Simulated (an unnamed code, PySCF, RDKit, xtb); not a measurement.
# Which structure has the formula CH2BClFNa?, part 2 of 2

Only the formula CH2BClFNa is given. Aim: find the structure of lowest free energy at 298.15 K, then its properties.

xtb, the unnamed code and PySCF; isolated molecules. The steps go on from the part before.

### 13 Density, orbitals and dipole (PBE0/def2-TZVPD)

input.yaml

```yaml
crystal:
  periodic: [false, false, false]
  atoms:
    - symbol: C
      position_ang: [1.199497, 0.577410, -0.384228]
    - symbol: B
      position_ang: [1.296257, -0.700225, 0.319020]
    - symbol: Cl
      position_ang: [2.473607, -0.840069, 1.790411]
    - symbol: F
      position_ang: [0.544322, -1.801482, 0.204547]
    - symbol: Na
      position_ang: [1.045687, 1.450437, 1.852057]
    - symbol: H
      position_ang: [0.508339, 0.692033, -1.225944]
    - symbol: H
      position_ang: [2.067004, 1.251747, -0.430930]
basis:
  gaussian:
    orbitals: def2-TZVPD
hamiltonian:
  xc: {name: PBE0}
output:
  forces: true
  orbitals: {seedname: orbitals}
```

Command:

```sh
dft run input.yaml --threads 1 --pin off --max-ram 2610MiB --events-out events.jsonl --progress --plain --runs-dir runs
```

The program printed, shortened:

```text
Warning: RAYON_NUM_THREADS=1 ignored (pool sized by the plan → 1); use --threads N
Functional definition: PBE0
  name "PBE0"
[...]
1276 factors; their error is unknown
[...]
mean field -21395.37713246 eV, -786.2656073103 hartree, gradient 3.4e-5 eV, S^2 0.000000; 0 other end points of the search recorded, 0 dependent functions left out
[...]
reference -21395.37718593 eV, -786.2656092754 hartree; 25, 25 occupied and 188, 188 virtual orbitals, 1276 factors
[...]
Atom 2 at     2.473607    -0.840069     1.790411 Å, force    -0.044200    -0.018345    -0.092279 eV/Å
Atom 3 at     0.544322    -1.801482     0.204547 Å, force     0.014578     0.016845    -0.004333 eV/Å
Atom 4 at     1.045687     1.450437     1.852057 Å, force    -0.000491     0.000951    -0.013167 eV/Å
Atom 5 at     0.508339     0.692033    -1.225944 Å, force     0.192603    -0.021797     0.242983 eV/Å
Atom 6 at     2.067004     1.251747    -0.430930 Å, force    -0.257432    -0.161366     0.053764 eV/Å
Dipole moment:    -0.232146     1.225517     0.889894 e Å
```

Run time: 37 s. Hardware: 1 thread of AMD EPYC (Zen 3), shared host; peak memory 0.55 GiB.

### 14 Frequencies after a tight-binding relaxation (GFN2-xTB)

start.xyz

```xyz
7
c566b
C      1.199497     0.577410    -0.384228
B      1.296257    -0.700225     0.319020
Cl     2.473607    -0.840069     1.790411
F      0.544322    -1.801482     0.204547
Na     1.045687     1.450437     1.852057
H      0.508339     0.692033    -1.225944
H      2.067004     1.251747    -0.430930
```

Command:

```sh
xtb start.xyz --gfn 2 --ohess tight
```

The program printed, shortened:

```text
[...]
         ::                     SUMMARY                     ::
         :::::::::::::::::::::::::::::::::::::::::::::::::::::
         :: total energy             -13.972441479060 Eh    ::
         :: gradient norm              0.000063394701 Eh/a0 ::
         :: HOMO-LUMO gap              1.423023492075 eV    ::
         ::.................................................::
         :: SCC energy               -14.055017838858 Eh    ::
         :: -> isotropic ES            0.105694468972 Eh    ::
         :: -> anisotropic ES         -0.000625516666 Eh    ::
         :: -> anisotropic XC         -0.001465172183 Eh    ::
         :: -> dispersion             -0.003383836811 Eh    ::
         :: repulsion energy           0.082576359799 Eh    ::
         :: add. restraining           0.000000000000 Eh    ::
         :: total charge              -0.000000000000 e     ::
         :::::::::::::::::::::::::::::::::::::::::::::::::::::
[...]
          | TOTAL ENERGY              -13.972441479060 Eh   |
          | TOTAL ENTHALPY            -13.933004183015 Eh   |
          | TOTAL FREE ENERGY         -13.971385333568 Eh   |
          | GRADIENT NORM               0.000063348868 Eh/α |
[...]
```

### 15 Electronic excitations (TD-CAM-B3LYP/def2-SVPD)

An in-house driver calls PySCF's response routines at TD-CAM-B3LYP/def2-SVPD; it has no typed input.

The program printed:

```text
coarse grid: 7752 points
cycle   1  E = -786.0883440629  dE =  3.566e-01  |g| = 5.627e-01  |ddm| = 3.416e+00
cycle   2  E = -786.0891417742  dE = -7.977e-04  |g| = 6.198e-01  |ddm| = 1.275e+00
cycle   3  E = -786.1641404903  dE = -7.500e-02  |g| = 5.319e-02  |ddm| = 5.771e-01
cycle   4  E = -786.1646665019  dE = -5.260e-04  |g| = 2.482e-02  |ddm| = 9.086e-02
cycle   5  E = -786.1647999871  dE = -1.335e-04  |g| = 8.421e-03  |ddm| = 3.521e-02
cycle   6  E = -786.1648182478  dE = -1.826e-05  |g| = 1.431e-03  |ddm| = 1.201e-02
cycle   7  E = -786.1648191557  dE = -9.079e-07  |g| = 4.146e-04  |ddm| = 4.291e-03
final grid: 67824 points
cycle   8  E = -786.2466797385  dE = -2.221e-05  |g| = 2.393e-03  |ddm| = 4.113e-02
cycle   9  E = -786.2466799552  dE = -2.167e-07  |g| = 2.388e-03  |ddm| = 6.075e-03
cycle  10  E = -786.2466812199  dE = -1.265e-06  |g| = 2.220e-04  |ddm| = 2.590e-03
cycle  11  E = -786.2466812325  dE = -1.258e-08  |g| = 1.161e-04  |ddm| = 5.378e-04
cycle  12  E = -786.2466812356  dE = -3.057e-09  |g| = 3.102e-05  |ddm| = 1.805e-04
cycle  13  E = -786.2466812359  dE = -2.968e-10  |g| = 1.050e-05  |ddm| = 5.584e-05
converged SCF energy = -786.2466812359

Static polarisability (au): isotropic 58.150, principal 47.910 58.823 67.718

Singlet excitations
state   eV       nm        f      main configurations
  1   3.4367    360.8   0.08421   H->L 0.96
  2   4.8802    254.1   0.02740   H->L+1 0.92
  3   5.1624    240.2   0.07781   H->L+2 0.87
  4   5.3502    231.7   0.01039   H->L+3 0.71, H->L+4 0.12
  5   6.2976    196.9   0.03682   H-1->L 0.43, H->L+4 0.17, H->L+5 0.16
  6   6.3914    194.0   0.08409   H-1->L 0.48, H->L+4 0.26, H->L+5 0.10
  7   6.4445    192.4   0.05236   H->L+4 0.31, H->L+6 0.17, H->L+8 0.17
  8   6.7598    183.4   0.02878   H->L+5 0.45, H->L+6 0.21, H->L+8 0.09

Triplet excitations (Tamm-Dancoff, eV): 3.1406 4.6012 4.9211
```

The roots found:

| excited state | energy (eV) | strength |
| --- | --- | --- |
| 1 | 3.437 | 0.0842 |
| 2 | 4.880 | 0.0274 |
| 3 | 5.162 | 0.0778 |
| 4 | 5.350 | 0.0104 |
| 5 | 6.298 | 0.0368 |
| 6 | 6.391 | 0.0841 |
| 7 | 6.444 | 0.0524 |
| 8 | 6.760 | 0.0288 |

### 16 NMR shieldings (GIAO PBE0/pcSseg-1)

An in-house driver calls PySCF's response routines at GIAO PBE0/pcSseg-1; it has no typed input.

The program printed:

```text
coarse grid: 7752 points
cycle   1  E = -786.0258881618  dE =  3.512e-01  |g| = 6.048e-01  |ddm| = 2.234e+00
cycle   2  E = -785.9646384164  dE =  6.125e-02  |g| = 8.034e-01  |ddm| = 1.195e+00
cycle   3  E = -786.1098251749  dE = -1.452e-01  |g| = 6.273e-02  |ddm| = 7.160e-01
cycle   4  E = -786.1107941849  dE = -9.690e-04  |g| = 2.442e-02  |ddm| = 9.588e-02
cycle   5  E = -786.1109167958  dE = -1.226e-04  |g| = 5.152e-03  |ddm| = 2.430e-02
cycle   6  E = -786.1109202488  dE = -3.453e-06  |g| = 2.938e-03  |ddm| = 5.353e-03
final grid: 67824 points
cycle   7  E = -786.1432709754  dE = -3.120e-05  |g| = 6.235e-03  |ddm| = 1.674e-02
cycle   8  E = -786.1432675113  dE =  3.464e-06  |g| = 7.797e-03  |ddm| = 9.260e-03
cycle   9  E = -786.1432760441  dE = -8.533e-06  |g| = 9.689e-04  |ddm| = 5.391e-03
cycle  10  E = -786.1432761811  dE = -1.370e-07  |g| = 1.593e-04  |ddm| = 6.625e-04
cycle  11  E = -786.1432761863  dE = -5.253e-09  |g| = 7.283e-05  |ddm| = 1.979e-04
cycle  12  E = -786.1432761877  dE = -1.382e-09  |g| = 1.280e-05  |ddm| = 6.670e-05
cycle  13  E = -786.1432761878  dE = -4.309e-11  |g| = 4.549e-06  |ddm| = 1.934e-05
converged SCF energy = -786.1432761878

GIAO shielding tensors (ppm)
atom      isotropic    diamagn.    paramagn.     s11        s22        s33       span
  0 C      158.085     254.456     -96.371    100.687    169.568    204.000    103.313
  1 B       66.931     191.395    -124.464      9.519     72.646    118.628    109.109
  2 Cl     887.387    1147.847    -260.460    776.594    799.519   1086.048    309.454
  3 F      265.259     470.060    -204.801    192.440    243.553    359.783    167.343
  4 Na     560.908     628.456     -67.547    540.421    547.138    595.167     54.746
  5 H       30.237      30.867      -0.630     26.275     27.016     37.420     11.145
  6 H       30.283      30.215       0.069     28.001     29.138     33.712      5.711
```

Isotropic shieldings (absolute, not shifts):

| atoms | shielding (ppm) |
| --- | --- |
| C1 | 158.1 |
| B2 | 66.9 |
| Cl3 | 887.4 |
| F4 | 265.3 |
| Na5 | 560.9 |
| H6 | 30.24 |
| H7 | 30.28 |

### 17 The cation at the same geometry (PBE0/def2-TZVPD)

input.yaml

```yaml
crystal:
  periodic: [false, false, false]
  atoms:
    - {symbol: C, position_ang: [1.199497, 0.577410, -0.384228]}
    - {symbol: B, position_ang: [1.296257, -0.700225, 0.319020]}
    - {symbol: Cl, position_ang: [2.473607, -0.840069, 1.790411]}
    - {symbol: F, position_ang: [0.544322, -1.801482, 0.204547]}
    - {symbol: Na, position_ang: [1.045687, 1.450437, 1.852057]}
    - {symbol: H, position_ang: [0.508339, 0.692033, -1.225944]}
    - {symbol: H, position_ang: [2.067004, 1.251747, -0.430930]}
basis:
  gaussian: {orbitals: def2-TZVPD}
total_charge: 1
magnetization: {spin_polarized: true, initial_magnetization: 1}
hamiltonian: {xc: pbe0}
```

Command:

```sh
dft run input.yaml --threads 1 --pin off --max-ram 2610MiB --events-out events.jsonl --progress --plain --runs-dir runs
```

The program printed, shortened:

```text
Warning: RAYON_NUM_THREADS=1 ignored (pool sized by the plan → 1); use --threads N
[... 2 set-up lines as earlier in the session ...]
[...]
1276 factors; their error is unknown
[...]
mean field -21387.75727371 eV, -785.9855826662 hartree, gradient 3.4e-5 eV, S^2 0.753952; 0 other end points of the search recorded, 0 dependent functions left out
reference -21387.75731891 eV, -785.9855843272 hartree; 25, 24 occupied and 188, 189 virtual orbitals, 1276 factors
Total energy: -21387.75731891 eV, -785.9855843272 hartree
```

It took 42 s on 1 thread of AMD EPYC (Zen 3), shared host; peak memory 0.65 GiB.

Difference from the parent: 7.62 eV.

### 18 The anion at the same geometry (PBE0/def2-TZVPD)

input.yaml

```yaml
crystal:
  periodic: [false, false, false]
  atoms:
    - symbol: C
      position_ang: [1.199497, 0.577410, -0.384228]
    - symbol: B
      position_ang: [1.296257, -0.700225, 0.319020]
    - symbol: Cl
      position_ang: [2.473607, -0.840069, 1.790411]
    - symbol: F
      position_ang: [0.544322, -1.801482, 0.204547]
    - symbol: Na
      position_ang: [1.045687, 1.450437, 1.852057]
    - symbol: H
      position_ang: [0.508339, 0.692033, -1.225944]
    - symbol: H
      position_ang: [2.067004, 1.251747, -0.430930]
basis:
  gaussian: {orbitals: def2-TZVPD}
total_charge: -1
magnetization: {spin_polarized: true, initial_magnetization: 1}
hamiltonian: {xc: {name: PBE0}}
scf: {lower_state_search: off}
```

Command:

```sh
dft run input.yaml --threads 1 --pin off --max-ram 2610MiB --events-out events.jsonl --progress --plain --runs-dir runs
```

The program printed, shortened:

```text
Warning: RAYON_NUM_THREADS=1 ignored (pool sized by the plan → 1); use --threads N
[... 2 set-up lines as earlier in the session ...]
[...]
1276 factors; their error is unknown
[...]
mean field -21396.00020637 eV, -786.2885048541 hartree, gradient 5.0e-6 eV, S^2 0.750131; 0 other end points of the search recorded, 0 dependent functions left out
reference -21396.00029553 eV, -786.2885081307 hartree; 26, 25 occupied and 187, 188 virtual orbitals, 1276 factors
Total energy: -21396.00029553 eV, -786.2885081307 hartree
Checks for a lower state left out: stability, starts, cluster_reference, orbital_swaps, neighbouring_geometries, increment
```

It took 30 s on 1 thread of AMD EPYC (Zen 3), shared host; peak memory 0.58 GiB.

Parent less the species with the added electron: 0.62 eV.

### 19 The triplet at the same geometry (PBE0/def2-TZVPD)

input.yaml

```yaml
crystal:
  periodic: [false, false, false]
  atoms:
    - {symbol: C, position_ang: [1.199497, 0.577410, -0.384228]}
    - {symbol: B, position_ang: [1.296257, -0.700225, 0.319020]}
    - {symbol: Cl, position_ang: [2.473607, -0.840069, 1.790411]}
    - {symbol: F, position_ang: [0.544322, -1.801482, 0.204547]}
    - {symbol: Na, position_ang: [1.045687, 1.450437, 1.852057]}
    - {symbol: H, position_ang: [0.508339, 0.692033, -1.225944]}
    - {symbol: H, position_ang: [2.067004, 1.251747, -0.430930]}
basis:
  gaussian:
    orbitals: def2-TZVPD
magnetization:
  spin_polarized: true
  initial_magnetization: 2
hamiltonian:
  xc: {name: PBE0}
```

Command:

```sh
dft run input.yaml --threads 1 --pin off --max-ram 2610MiB --events-out events.jsonl --progress --plain --runs-dir runs
```

The program printed, shortened:

```text
Warning: RAYON_NUM_THREADS=1 ignored (pool sized by the plan → 1); use --threads N
[... 2 set-up lines as earlier in the session ...]
[...]
1276 factors; their error is unknown
[...]
mean field -21392.19003388 eV, -786.1484835980 hartree, gradient 1.5e-5 eV, S^2 2.003784; 3 other end points of the search recorded, 0 dependent functions left out
reference -21392.19009248 eV, -786.1484857515 hartree; 26, 24 occupied and 187, 189 virtual orbitals, 1276 factors
Total energy: -21392.19009248 eV, -786.1484857515 hartree
```

Wall time 65 s (1 thread of AMD EPYC (Zen 3), shared host); peak memory 0.67 GiB.

It lies 3.19 eV above the singlet.

### 20 Stability of the closed-shell solution (PBE0/def2-SVP)

geometry.xyz

```xyz
7
CH2BClFNa
C      1.199497     0.577410    -0.384228
B      1.296257    -0.700225     0.319020
Cl     2.473607    -0.840069     1.790411
F      0.544322    -1.801482     0.204547
Na     1.045687     1.450437     1.852057
H      0.508339     0.692033    -1.225944
H      2.067004     1.251747    -0.430930
```

input.py

```python
# CH2BClFNa
from pyscf import gto, dft

mol = gto.M(
    atom='geometry.xyz',
    verbose=3,
    charge=0,
    basis='def2-svp',
    spin=0,
    max_memory=1860,
)

mf = dft.RKS(mol)
mf.xc = 'pbe0'
mf = mf.density_fit(auxbasis='def2-universal-jkfit')
mf.max_cycle = 100
mf.grids.level = 3
mf.kernel()
if not mf.converged:
    mf = mf.newton().run(mf.mo_coeff, mf.mo_occ)

e_tot = mf.e_tot
print('Final energy', e_tot)
mo_i, mo_e, stable_i, stable_e = mf.stability(internal=True, external=True, return_status=True)
print('stable: internal', stable_i, 'external', stable_e)
```

Command:

```sh
OMP_NUM_THREADS=1 python input.py
```

The program printed:

```text
converged SCF energy = -785.857111502573
Final energy -785.857111502573
<class 'pyscf.df.df_jk.DFRKS'> wavefunction is stable in the internal stability analysis
<class 'pyscf.df.df_jk.DFRKS'> wavefunction is stable in the real -> complex stability analysis
<class 'pyscf.df.df_jk.DFRKS'> wavefunction is stable in the RHF/RKS -> UHF/UKS stability analysis
stable: internal True external True
```

### 21 Results

What follows sums up all 2 parts.

```
                                                       quantity                                                                     value
                                         lowest structure found                                      [F][B]1[CH2][Na][Cl]1 ‡, singlet, C1
                                                  next finalist               [CH2][B]1[F][Na][Cl]1 ‡, singlet, 10.1 kcal/mol higher in G
                      share at equilibrium, among the finalists                                                                   100.0 %
                                                         funnel  57 starts, 36 minima at GFN2-xTB, 15 screening runs, 3 relaxed, 2 ranked
harmonic wavenumbers, lowest and highest (PBE0-D3(BJ)/def2-SVP)                                                          98 and 3223 cm⁻¹
                            rotational constants, same geometry                                              0.1263, 0.09774, 0.0652 cm⁻¹
                                dipole moment (PBE0/def2-TZVPD)                                                                    7.36 D
                                  HOMO energy (PBE0/def2-TZVPD)                                                                  -5.61 eV
                                  LUMO energy (PBE0/def2-TZVPD)                                                                  -1.52 eV
                                HOMO–LUMO gap (PBE0/def2-TZVPD)                                                                   4.09 eV
                     lowest excitation (TD-CAM-B3LYP/def2-SVPD)                                                       3.44 eV (f = 0.084)
            lowest triplet excitation, same level, Tamm-Dancoff                                                                   3.14 eV
                                     vertical ionisation energy                                                                   7.62 eV
                                     vertical electron affinity                                                                   0.62 eV
                                  vertical triplet less singlet                                                                  +3.19 eV
```

In words: `[F][B]1[CH2][Na][Cl]1` ‡ comes out lowest. The next finalist is drawn with the same bonds, or is the same ion pair with the metal elsewhere. PBE0-D3(BJ)/def2-SVP, HF/def2-SVP and MP2/def2-SVP already put its bonding pattern lowest among the structures in one piece. Lowest found is not proven lowest: the search is finite, and each finalist counts with one conformer. Patterns outside the rules of the enumeration were met only by chance. Bonds to the alkali or alkaline-earth atom are largely ionic, and its place along soft bends is ill-defined.

‡ marks the bonded skeleton alone, with all bonds drawn single: no Lewis structure was assigned that passes a check against the bond lengths.
